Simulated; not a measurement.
# Sr2MoRhO6: a short molecular-dynamics run

What does Sr2MoRhO6 do over 40 steps of 0.5 fs at constant energy, with velocities drawn for 300 K? The cell is a partly substituted structure of 10 atoms, taken as it stands, without a relaxation.

Method: DFT PBE, plane waves, PAW, scalar-relativistic, no spin polarisation.

**1. The system as given**

The cell holds 10 atoms (MoO6RhSr2): a = 5.768 Å, b = 5.789 Å, c = 5.802 Å, α = 58.61°, β = 60.42°, γ = 60.50°.

Coordinates:

```cif
data_structure
_symmetry_space_group_name_H-M 'P 1'
_symmetry_Int_Tables_number 1
_cell_length_a 5.7685
_cell_length_b 5.7894
_cell_length_c 5.8019
_cell_angle_alpha 58.608
_cell_angle_beta 60.416
_cell_angle_gamma 60.502
_cell_volume 136.42
loop_
_atom_site_label
_atom_site_type_symbol
_atom_site_fract_x
_atom_site_fract_y
_atom_site_fract_z
_atom_site_occupancy
O1 O 0.75655 0.24682 0.23983 1
O2 O 0.24369 0.73905 0.23954 1
O3 O 0.25156 0.74790 0.75753 1
O4 O 0.74115 0.24521 0.74894 1
O5 O 0.24371 0.25119 0.74359 1
O6 O 0.73638 0.75572 0.25261 1
Rh1 Rh 0.48346 0.51094 0.50900 1
Sr1 Sr 0.25125 0.25414 0.24038 1
Sr2 Sr 0.75388 0.75583 0.73755 1
Mo1 Mo 0.01557 0.98344 0.01416 1
```

**2. Molecular dynamics**

Contents of input.yaml:

```yaml
crystal:
  lattice:
    - [-0.018679, 4.08383, 4.073975]
    - [4.157365, 0.026317, 4.028979]
    - [4.1614, 4.042868, 0.022282]
  atoms:
    - { symbol: O, position: [0.756553, 0.246824, 0.239833] }
    - { symbol: O, position: [0.243691, 0.739046, 0.239541] }
    - { symbol: O, position: [0.251564, 0.747904, 0.757528] }
    - { symbol: O, position: [0.741154, 0.245209, 0.748935] }
    - { symbol: O, position: [0.243711, 0.251187, 0.743593] }
    - { symbol: O, position: [0.736385, 0.755718, 0.252606] }
    - { symbol: Rh, position: [0.483464, 0.510938, 0.509003] }
    - { symbol: Sr, position: [0.251254, 0.25414, 0.240383] }
    - { symbol: Sr, position: [0.753879, 0.755832, 0.737554] }
    - { symbol: Mo, position: [0.015574, 0.983437, 0.014162] }
kpoints:
  mp_grid: { grid: [3, 3, 3] }
magnetization:
  spin_polarized: false
scf:
  occupations: { method: fermi_dirac, width: 0.05 }
hamiltonian:
  pseudopotentials: { kind: paw }
  xc: pbe
basis:
  ecutwfc: 420
md:
  timestep: 0.5
  n_steps: 40
  ensemble: nve
  temperature: 300.0
  initial_velocities: maxwell_boltzmann
  seed: 301824
```

Launch:

```sh
dft run input.yaml --threads 2 --pin off --max-ram 2560MiB --backend cpu --events-out ev --progress --plain --runs-dir out
```

The log of the run, shortened:

```text
Warning: md: disabling space-group detection — thermal motion breaks the input geometry's symmetry, so no spatial operation reduces the k-mesh or symmetrises the density; time reversal is kept, so that k and −k are solved as one point where they differ and the mesh holds both, and exact [...]
Warning: RAYON_NUM_THREADS=2 ignored (pool sized by the plan → 2); use --threads N
[...]
Pseudopotentials: kind: paw
Pseudopotential: O, paw, valence charge 6, recommended cutoff 420 eV (normal), O.paw
Pseudopotential: Rh, paw, valence charge 17, recommended cutoff 420 eV (normal), Rh.paw
Pseudopotential: Sr, paw, valence charge 10, recommended cutoff 420 eV (normal), Sr.paw
Pseudopotential: Mo, paw, valence charge 14, recommended cutoff 420 eV (normal), Mo.paw
Functional definition: PBE
[...]
Crystal: 10 atoms, lattice volume = 136.424 Å³
Basis set: ecut = 420 eV, 2693 PW (Γ), exchange–correlation on 80×80×80 points (8 copies of the dense FFT grid, shifted against one another)
Bands: 54, of which v1, the nominal top of the filled ones, is band 44 counted from 1 (43 counted from 0)
Symmetry: 1 space group operations
k-points: 14 of 27 (time reversal used)
[...]
SCF iter   1: F=—  HF=-21857.127410 eV  |F-HF|=—  |Δ(HF+E_count)|=         —  Δρ=5.20e-3  dr2=1.53e-2  ethr=1.77e-3  ⟨swp⟩=9.4  Hψ=3574  notcnv=0  defer=11
[...]
md step     0: t =     0.00 fs  T =   300.0 K  F+E_penalty+E_count = -21857.12979901 eV  E_kin = 0.349002 eV  conserved = -21856.78079701 eV  (9 SCF iters)
[...]
md step     1: t =     0.50 fs  T =   292.5 K  F+E_penalty+E_count = -21857.12108924 eV  E_kin = 0.340297 eV  conserved = -21856.78079255 eV  (7 SCF iters)
[...]
SCF iter   1: F=—  HF=-21857.114025 eV  |F-HF|=—  |Δ(HF+E_count)|=         —  Δρ=8.34e-4  dr2=1.35e-3  ethr=1.75e-6  ⟨swp⟩=2.1  Hψ=3299  notcnv=0
[...]
```

**3. More of the same log**

Output, continued, shortened:

```text
SCF iter   2: F=—  HF=-21857.113949 eV  |F-HF|=—  |Δ(HF+E_count)|=   7.52e-5  Δρ=3.73e-4  dr2=3.05e-4  ethr=1.55e-6  ⟨swp⟩=1.1  Hψ=758  notcnv=0
[...]
md step     2: t =     1.00 fs  T =   286.4 K  F+E_penalty+E_count = -21857.11391693 eV  E_kin = 0.333128 eV  conserved = -21856.78078878 eV  (7 SCF iters)
[...]
md step    11: t =     5.50 fs  T =   295.4 K  F+E_penalty+E_count = -21857.12439559 eV  E_kin = 0.343605 eV  conserved = -21856.78079056 eV  (3 SCF iters)
[...]
md step    20: t =    10.00 fs  T =   406.5 K  F+E_penalty+E_count = -21857.25379363 eV  E_kin = 0.472931 eV  conserved = -21856.78086247 eV  (7 SCF iters)
[...]
md step    29: t =    14.50 fs  T =   543.2 K  F+E_penalty+E_count = -21857.41293028 eV  E_kin = 0.631959 eV  conserved = -21856.78097120 eV  (3 SCF iters)
[...]
md step    40: t =    20.00 fs  T =   591.0 K  F+E_penalty+E_count = -21857.46855995 eV  E_kin = 0.687537 eV  conserved = -21856.78102305 eV  (8 SCF iters)
SCF converged after 8 iterations
Free energy (F): -21857.468560 eV
[...]
E sigma→0 (E₀):  -21857.455341 eV
Entropy (-TS):   -0.026437 eV (-2.644 meV/atom)
Fermi energy:    11.804379 eV
[...]
--- Forces (eV/Å), atoms counted from 1 ---
  atom   1  O      0.13567992     0.25695684     0.25449089
  atom   2  O      0.50187938    -0.81830817     0.76849924
  atom   3  O      0.11225384    -0.27915246     0.24546085
  atom   4  O     -0.34010988    -0.09774535    -0.28932955
  atom   5  O     -0.06441505     0.88142841     0.91246152
  atom   6  O     -0.05586375    -0.05125149    -1.53515452
  atom   7  Rh    -0.55837893     0.94062853    -0.45562102
  atom   8  Sr     0.13593354     0.28978020     0.04728740
[...]
--- MD trajectory: 40 steps, t = 0.0 → 20.0 fs ---
  final state: T = 591.0 K   F+E_penalty+E_count = -21857.46855995 eV   E_kin = 0.687537 eV
  conserved energy: peak-to-peak 2.447e-4 eV (2.447e-5 eV/atom) over 20.0 fs
```

Run time: 2 min. Hardware: 2 threads of Arm Neoverse V1, shared host; peak memory 0.48 GiB.

**4. What the atoms did**

The trajectory, every 3 steps (energies from step 0); msd is the mean square displacement from the start, the centre of mass held:

```csv
time (fs),T (K),potential energy change (meV/atom),total energy change (meV/atom),msd O (Å²),msd Mo (Å²),msd Rh (Å²),msd Sr (Å²)
0.0,300,0.0,0.00,0.000,0.000,0.000,0.000
1.5,282,2.1,0.00,0.000,0.000,0.000,0.000
3.0,276,2.8,0.00,0.000,0.000,0.000,0.000
4.5,283,2.0,0.00,0.001,0.000,0.000,0.000
6.0,303,-0.4,0.00,0.002,0.000,0.000,0.000
7.5,335,-4.1,0.00,0.003,0.000,0.000,0.000
9.0,376,-8.8,0.00,0.004,0.000,0.000,0.000
10.5,422,-14.3,-0.01,0.006,0.001,0.000,0.000
12.0,471,-19.9,-0.01,0.007,0.001,0.000,0.000
13.5,516,-25.2,-0.02,0.010,0.001,0.001,0.001
15.0,555,-29.7,-0.02,0.012,0.002,0.001,0.001
16.5,583,-32.9,-0.02,0.015,0.002,0.001,0.001
18.0,596,-34.5,-0.02,0.018,0.003,0.001,0.001
19.5,595,-34.3,-0.02,0.022,0.004,0.001,0.001
20.0,591,-33.9,-0.02,0.023,0.004,0.001,0.001
```

time (fs), T (K) and a bar:
```
      0.0        300 ##
      1.0        286 #
      1.5        282 
      2.5        276 
      3.5        277 
      4.5        283 #
      5.0        289 #
      6.0        303 ###
      7.0        323 ####
      8.0        348 #######
      8.5        361 ########
      9.5        391 ###########
     10.5        422 ##############
     11.5        455 #################
     12.0        471 ##################
     13.0        502 #####################
     14.0        530 ########################
     15.0        555 ##########################
     15.5        566 ###########################
     16.5        583 #############################
     17.5        593 ##############################
     18.5        598 ##############################
     19.0        597 ##############################
     20.0        591 #############################
```

**5. Snapshots as a file**

Extended XYZ, with forces in eV/Å:

```xyz
10
Lattice="-0.019 4.084 4.074 4.157 0.026 4.029 4.161 4.043 0.022" Properties=species:S:1:pos:R:3:forces:R:3 pbc="T T T" time_fs=2.5 T=276 dE=0.0276
O     2.017    4.056    4.072   -1.037    0.402    0.065
O     4.070    2.002    3.961    0.602   -0.187    0.285
O     6.248    4.130    4.043    1.681   -0.168   -0.129
O     4.124    6.057    4.028    0.009    1.601    0.064
O     4.139    3.986    2.020    0.056    0.508   -1.771
O     4.183    4.051    6.052   -0.052    0.340    1.893
Rh    4.233    4.045    4.043   -1.594    0.165   -0.110
Sr    2.050    2.002    2.057    0.030    0.250    0.058
Sr    6.196    6.084    6.135    0.138    0.142   -0.158
Mo    4.148    0.146    4.022    0.166   -3.053   -0.196
10
Lattice="-0.019 4.084 4.074 4.157 0.026 4.029 4.161 4.043 0.022" Properties=species:S:1:pos:R:3:forces:R:3 pbc="T T T" time_fs=5.0 T=289 dE=0.0133
O     2.020    4.048    4.062   -1.036    0.421    0.093
O     4.078    2.019    3.948    0.621   -0.675    0.408
O     6.246    4.149    4.030    1.735   -0.189   -0.089
O     4.126    6.059    4.033   -0.050    1.608    0.016
O     4.145    3.965    2.011    0.035    0.629   -1.655
O     4.187    4.056    6.061   -0.069    0.299    1.752
Rh    4.231    4.044    4.047   -1.554    0.277   -0.217
Sr    2.048    2.000    2.061    0.049    0.262    0.071
Sr    6.195    6.088    6.137    0.108    0.140   -0.171
Mo    4.150    0.143    4.018    0.161   -2.772   -0.208
10
Lattice="-0.019 4.084 4.074 4.157 0.026 4.029 4.161 4.043 0.022" Properties=species:S:1:pos:R:3:forces:R:3 pbc="T T T" time_fs=7.5 T=335 dE=-0.0409
O     2.019    4.042    4.053   -0.974    0.428    0.126
O     4.089    2.035    3.935    0.624   -1.060    0.520
O     6.250    4.168    4.017    1.670   -0.209   -0.041
O     4.128    6.067    4.037   -0.110    1.539   -0.031
O     4.150    3.947    1.997    0.014    0.738   -1.426
O     4.191    4.061    6.077   -0.086    0.254    1.481
Rh    4.228    4.043    4.051   -1.443    0.425   -0.304
Sr    2.047    1.998    2.065    0.068    0.273    0.081
Sr    6.194    6.092    6.138    0.077    0.135   -0.180
Mo    4.151    0.138    4.014    0.160   -2.524   -0.226
10
Lattice="-0.019 4.084 4.074 4.157 0.026 4.029 4.161 4.043 0.022" Properties=species:S:1:pos:R:3:forces:R:3 pbc="T T T" time_fs=10.0 T=407 dE=-0.1240
O     2.014    4.037    4.044   -0.853    0.419    0.162
O     4.101    2.046    3.925    0.613   -1.307    0.615
O     6.261    4.186    4.003    1.500   -0.226    0.016
O     4.129    6.080    4.041   -0.169    1.379   -0.081
O     4.156    3.932    1.977   -0.007    0.822   -1.098
O     4.194    4.068    6.098   -0.101    0.195    1.083
Rh    4.225    4.042    4.054   -1.279    0.597   -0.370
Sr    2.045    1.997    2.069    0.087    0.283    0.086
Sr    6.193    6.096    6.140    0.048    0.129   -0.186
Mo    4.153    0.132    4.010    0.162   -2.291   -0.228
10
Lattice="-0.019 4.084 4.074 4.157 0.026 4.029 4.161 4.043 0.022" Properties=species:S:1:pos:R:3:forces:R:3 pbc="T T T" time_fs=12.5 T=487 dE=-0.2171
O     2.006    4.034    4.036   -0.680    0.394    0.199
O     4.116    2.052    3.918    0.590   -1.398    0.688
O     6.277    4.203    3.990    1.249   -0.238    0.078
O     4.130    6.099    4.045   -0.224    1.121   -0.134
O     4.161    3.920    1.953   -0.026    0.870   -0.684
O     4.197    4.075    6.123   -0.109    0.117    0.560
Rh    4.221    4.042    4.057   -1.090    0.769   -0.413
Sr    2.043    1.995    2.073    0.104    0.290    0.087
Sr    6.192    6.100    6.141    0.020    0.120   -0.187
Mo    4.154    0.124    4.005    0.163   -2.044   -0.195
10
Lattice="-0.019 4.084 4.074 4.157 0.026 4.029 4.161 4.043 0.022" Properties=species:S:1:pos:R:3:forces:R:3 pbc="T T T" time_fs=15.0 T=555 dE=-0.2969
O     1.996    4.032    4.029   -0.455    0.356    0.231
O     4.134    2.053    3.912    0.562   -1.333    0.738
O     6.298    4.219    3.977    0.933   -0.248    0.141
O     4.130    6.122    4.049   -0.270    0.778   -0.188
O     4.166    3.911    1.926   -0.040    0.886   -0.197
O     4.199    4.082    6.150   -0.103    0.034   -0.074
Rh    4.216    4.042    4.060   -0.901    0.900   -0.438
Sr    2.041    1.994    2.077    0.120    0.294    0.083
Sr    6.191    6.104    6.143   -0.006    0.108   -0.185
Mo    4.156    0.115    4.000    0.159   -1.773   -0.111
10
Lattice="-0.019 4.084 4.074 4.157 0.026 4.029 4.161 4.043 0.022" Properties=species:S:1:pos:R:3:forces:R:3 pbc="T T T" time_fs=17.5 T=593 dE=-0.3416
O     1.983    4.032    4.022   -0.183    0.311    0.250
O     4.153    2.050    3.910    0.534   -1.132    0.764
O     6.322    4.234    3.964    0.555   -0.260    0.198
O     4.129    6.148    4.052   -0.307    0.369   -0.240
O     4.172    3.906    1.899   -0.051    0.887    0.339
O     4.201    4.090    6.177   -0.081   -0.024   -0.785
Rh    4.210    4.043    4.063   -0.724    0.954   -0.449
Sr    2.040    1.993    2.081    0.131    0.294    0.070
Sr    6.190    6.108    6.144   -0.030    0.091   -0.177
Mo    4.158    0.105    3.996    0.157   -1.490    0.030
10
Lattice="-0.019 4.084 4.074 4.157 0.026 4.029 4.161 4.043 0.022" Properties=species:S:1:pos:R:3:forces:R:3 pbc="T T T" time_fs=20.0 T=591 dE=-0.3388
O     1.971    4.033    4.017    0.136    0.257    0.254
O     4.174    2.042    3.911    0.502   -0.818    0.768
O     6.349    4.248    3.953    0.112   -0.279    0.245
O     4.126    6.175    4.054   -0.340   -0.098   -0.289
O     4.177    3.903    1.873   -0.064    0.881    0.912
O     4.203    4.098    6.201   -0.056   -0.051   -1.535
Rh    4.205    4.044    4.065   -0.558    0.941   -0.456
Sr    2.038    1.992    2.086    0.136    0.290    0.047
Sr    6.189    6.112    6.145   -0.052    0.071   -0.163
Mo    4.160    0.094    3.991    0.185   -1.193    0.215
```

**6. Results**

```
                             quantity                                     value
                               length                        40 steps of 0.5 fs
     temperature, first and last step                             300 and 591 K
             temperature, second half             mean 534 K, from 407 to 598 K
        potential energy, second half               -27 meV/atom from the start
   largest change of the total energy                             0.02 meV/atom
mean square displacement, second half  O 0.013, Mo 0.002, Rh 0.001, Sr 0.001 Å²
```

The temperature starts at 300 K and averages 534 K in the second half, where it ranges from 407 to 598 K; the start was no minimum (force components up to 3.3 eV/Å), and the potential energy that it sheds (27 meV/atom) turns into motion. The total energy strays from its start by at most 0.02 meV/atom, under 0.1 % of the mean kinetic energy, so a step of 0.5 fs is short enough over this time. No atom gets farther than 0.20 Å from its start, with the drift of the whole removed, against a typical distance of 2.0 Å between sites at the start. 20 fs on 10 atoms is far too short and small for converged averages.
